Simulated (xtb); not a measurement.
# [BSiH3F3]− (SMILES [BH3-][Si](F)(F)F) at GFN1-xTB, part 2 of 2

xtb 6.7.1.

### 3 The triplet

.CHRG

```
-1
```

.UHF

```
2
```

geom.xyz

```xyz
8
start
B     -0.61870000    -0.30892000     0.90454000
Si     0.43631000     0.21902000    -0.63700000
F      2.08128000     0.12157000    -0.65667000
F      0.26111000    -0.49736000    -2.11080000
F      0.40556000     1.74873000    -1.24844000
H     -1.80731000    -0.14179000     0.69538000
H     -0.44470000    -1.48596000     1.16636000
H     -0.31355000     0.34471000     1.88662000
```

Started as:

```
$ xtb geom.xyz --grad --gfn 1 -P 1 > out.txt 2> xtb.err
```

The log of the run:

```text
* xtb version 6.7.1
   ID    Z sym.   atoms
    1    5 B      1
    2   14 Si     2
    3    9 F      3-5
    4    1 H      6-8

           -------------------------------------------------
          |                Calculation Setup                |
           -------------------------------------------------

          program call               : xtb geom.xyz --grad --gfn 1 -P 1
          coordinate file            : geom.xyz
          omp threads                :                     1

           -------------------------------------------------
          |                 G F N 1 - x T B                 |
           -------------------------------------------------

      * Hamiltonian:
        H0-scaling (s, p, d)           1.850000    2.250000    2.000000
        zeta-weighting                 0.000000
      * Dispersion:
        s8                             2.400000
        a1                             0.630000
        a2                             5.000000
        s9                             0.000000
      * Repulsion:
        kExp                           1.500000
        rExp                           1.000000
      * Coulomb:
        alpha                          2.000000
        third order                    atomic
        anisotropic                    false
      * Halogen bond correction:
        rad-scale                      1.300000
        damping                        0.440000

          ...................................................
          :                      SETUP                      :
          :.................................................:
          :  # basis functions                  32          :
          :  # atomic orbitals                  31          :
          :  # shells                           17          :
          :  # electrons                        32          :
          :  # halogen bonds                     0          :
          :  max. iterations                   250          :
          :  Hamiltonian                  GFN1-xTB          :
          :  restarted?                      false          :
          :  GBSA solvation                  false          :
          :  PC potential                    false          :
          :  electronic temp.          300.0000000     K    :
          :  accuracy                    1.0000000          :
          :  -> integral cutoff          0.2500000E+02      :
          :  -> integral neglect         0.1000000E-07      :
          :  -> SCF convergence          0.1000000E-05 Eh   :
          :  -> wf. convergence          0.2000000E-04 e    :
          :  Broyden damping             0.4000000          :
          :  net charge                         -1          :
          :  unpaired electrons                  2          :
          ...................................................

 iter      E             dE          RMSdq      gap      omega  full diag
   1    -20.4828909 -0.204829E+02  0.832E+00    0.00       0.0  T
   2    -20.5144163 -0.315253E-01  0.498E+00    0.00       1.0  T
   3    -20.5138790  0.537271E-03  0.810E-01    0.01       1.0  T
   4    -20.5163017 -0.242269E-02  0.249E-01    0.00       1.0  T
   5    -20.5163988 -0.970864E-04  0.796E-02    0.00       1.0  T
   6    -20.5164848 -0.860615E-04  0.241E-02    0.00       1.5  T
   7    -20.5164868 -0.201217E-05  0.996E-03    0.00       3.6  T
   8    -20.5164872 -0.339967E-06  0.281E-03    0.00      12.6  T
   9    -20.5164872 -0.382799E-07  0.999E-05    0.00     354.0  T
  10    -20.5164872 -0.265814E-10  0.426E-05    0.00     829.8  T

   *** convergence criteria satisfied after 10 iterations ***

         #    Occupation            Energy/Eh            Energy/eV
      -------------------------------------------------------------
         1        2.0000           -0.6135656             -16.6960
       ...           ...                  ...                  ...
        11        2.0000           -0.3052387              -8.3060
        12        2.0000           -0.3034415              -8.2571
        13        2.0000           -0.3034164              -8.2564
        14        2.0000           -0.2568918              -6.9904
        15        2.0000           -0.2568203              -6.9884
        16        1.0000           -0.2344627              -6.3801
        17        0.5051            0.0552864               1.5044 (HOMO)
        18        0.4949            0.0553255               1.5055 (LUMO)
        19                          0.0746785               2.0321
        20                          0.1552154               4.2236
        21                          0.1552664               4.2250
        22                          0.1899027               5.1675
       ...                                ...                  ...
        31                          1.1914859              32.4220
      -------------------------------------------------------------
                  HL-Gap            0.0000391 Eh            0.0011 eV
             Fermi-level           -0.0950119 Eh           -2.5854 eV

 transition dipole moment (au) for excitation:          16          17
     X       Y       Z
   0.6372   0.2222   0.5057  total (au/Debye):    0.843   2.143
 dE (eV)             :    7.884
 oscillator strength :  0.19427E+00

 SCC (total)                   0 d,  0 h,  0 min,  0.011 sec
 SCC setup                      ...        0 min,  0.000 sec (  0.806%)
 Dispersion                     ...        0 min,  0.000 sec (  0.316%)
 classical contributions        ...        0 min,  0.000 sec (  0.068%)
 integral evaluation            ...        0 min,  0.002 sec ( 16.750%)
 iterations                     ...        0 min,  0.003 sec ( 24.868%)
 molecular gradient             ...        0 min,  0.003 sec ( 30.709%)
 printout                       ...        0 min,  0.003 sec ( 26.352%)

         :::::::::::::::::::::::::::::::::::::::::::::::::::::
         ::                     SUMMARY                     ::
         :::::::::::::::::::::::::::::::::::::::::::::::::::::
         :: total energy             -20.450329736103 Eh    ::
         :: gradient norm              0.071200868484 Eh/a0 ::
         :: HOMO-LUMO gap              0.001063370175 eV    ::
         ::.................................................::
         :: SCC energy               -20.516487216556 Eh    ::
         :: -> electrostatic           0.157408111368 Eh    ::
         :: repulsion energy           0.068050322645 Eh    ::
         :: dispersion energy         -0.001892842192 Eh    ::
         :: halogen bond corr.         0.000000000000 Eh    ::
         :: add. restraining           0.000000000000 Eh    ::
         :: total charge              -0.999999999990 e     ::
         :::::::::::::::::::::::::::::::::::::::::::::::::::::

           -------------------------------------------------
          |                Property Printout                |
           -------------------------------------------------

    * Orbital Energies and Occupations

         #    Occupation            Energy/Eh            Energy/eV
      -------------------------------------------------------------
         1        2.0000           -0.6135656             -16.6960
       ...           ...                  ...                  ...
         5        2.0000           -0.3584868              -9.7549
         6        2.0000           -0.3411788              -9.2839
         7        2.0000           -0.3411428              -9.2830
         8        2.0000           -0.3397020              -9.2438
         9        2.0000           -0.3258754              -8.8675
        10        2.0000           -0.3258431              -8.8666
        11        2.0000           -0.3052387              -8.3060
        12        2.0000           -0.3034415              -8.2571
        13        2.0000           -0.3034164              -8.2564
        14        2.0000           -0.2568918              -6.9904
        15        2.0000           -0.2568203              -6.9884
        16        1.0000           -0.2344627              -6.3801
        17        0.5051            0.0552864               1.5044 (HOMO)
        18        0.4949            0.0553255               1.5055 (LUMO)
        19                          0.0746785               2.0321
        20                          0.1552154               4.2236
        21                          0.1552664               4.2250
        22                          0.1899027               5.1675
        23                          0.3159012               8.5961
        24                          0.3160550               8.6003
        25                          0.3585782               9.7574
        26                          0.5028580              13.6835
        27                          0.5467757              14.8785
        28                          0.5472934              14.8926
       ...                                ...                  ...
        31                          1.1914859              32.4220
      -------------------------------------------------------------
                  HL-Gap            0.0000391 Eh            0.0011 eV
             Fermi-level           -0.0950119 Eh           -2.5854 eV

  Mulliken/CM5 charges         n(s)   n(p)   n(d)
     1      0.07518 -0.23496   0.892  2.033  0.000
     2      0.31017  0.26205   0.891  1.672  1.127
     3     -0.31214 -0.29159   1.786  5.526  0.000
     4     -0.31209 -0.29155   1.786  5.526  0.000
     5     -0.31198 -0.29142   1.786  5.526  0.000
     6     -0.14980 -0.05092   1.150  0.000  0.000
     7     -0.14902 -0.05011   1.149  0.000  0.000
     8     -0.15033 -0.05150   1.150  0.000  0.000

Wiberg/Mayer (AO) data.
largest (>0.10) Wiberg bond orders for each atom

 ---------------------------------------------------------------------------
     #   Z sym  total        # sym  WBO       # sym  WBO       # sym  WBO
 ---------------------------------------------------------------------------
     1   5      3.443 --     8      0.881     6      0.880     7      0.880
                             2      0.728
     2  14      4.217 --     5      1.061     4      1.061     3      1.061
                             1      0.728     8      0.102     6      0.102
                             7      0.101
     3   9      1.153 --     2      1.061
     4   9      1.153 --     2      1.061
     5   9      1.153 --     2      1.061
     6   1      1.018 --     1      0.880     2      0.102
     7   1      1.016 --     1      0.880     2      0.101
     8   1      1.018 --     1      0.881     2      0.102
 ---------------------------------------------------------------------------

Topologies differ in total number of bonds
Writing topology from bond orders to xtbtopo.mol

 dipole moment from electron density (au)
     X       Y       Z
  -0.7380  -0.3761   1.0766  total (Debye):    3.453

           -------------------------------------------------
          | TOTAL ENERGY              -20.450329736103 Eh   |
          | GRADIENT NORM               0.071200868484 Eh/α |
          | HOMO-LUMO GAP               0.001063370175 eV   |
           -------------------------------------------------

------------------------------------------------------------------------
------------------------------------------------------------------------
 total:
 * wall-time:     0 d,  0 h,  0 min,  0.018 sec
 *  cpu-time:     0 d,  0 h,  0 min,  0.018 sec
 * ratio c/w:     1.000 speedup
 SCF:
 * wall-time:     0 d,  0 h,  0 min,  0.011 sec
 *  cpu-time:     0 d,  0 h,  0 min,  0.011 sec
 * ratio c/w:     1.000 speedup
```

Standard error:

```text
normal termination of xtb
```

Wall time 0.034 s (1 thread of Arm Neoverse N1, shared host).

### 4 What came out

The summary covers parts 1 to 2.

Level: GFN1-xTB.

| quantity | value |
| --- | --- |
| singlet: total energy | -20.73074 Eh |
| singlet: HOMO energy | -6.02 eV |
| singlet: LUMO energy | 1.41 eV |
| singlet: HOMO–LUMO gap | 7.44 eV |
| singlet: dispersion energy | -4.97 kJ/mol |
| singlet: largest force on an atom | 2.440 eV/Å |
| triplet: total energy | -20.45033 Eh |
| triplet: HOMO energy (partly filled) | 1.50 eV |
| triplet: LUMO energy | 1.51 eV |
| triplet: dispersion energy | -4.97 kJ/mol |
| triplet: largest force on an atom | 2.673 eV/Å |
| vertical energy of the triplet above the singlet | 7.630 eV |

**Reading.** The method runs without spin polarisation, so open shells lack the exchange term that lowers high spin: such gaps come out too high and can have the wrong sign. The largest force (singlet) is 2.44 eV/Å: the shape isn't a stationary point for this species at this level. At this shape the triplet lies 7.63 eV (736 kJ/mol) above the singlet. For an anion a state so high probably lies above electron detachment. Mulliken charges (singlet) run from -0.32 on F3 to +0.49 on Si2. Mulliken charges (triplet) run from -0.31 on F3 to +0.31 on Si2. The HOMO (triplet) lies at positive energy, 1.50 eV: the electron is unbound at this level or held by a compact basis; values depend on the basis.
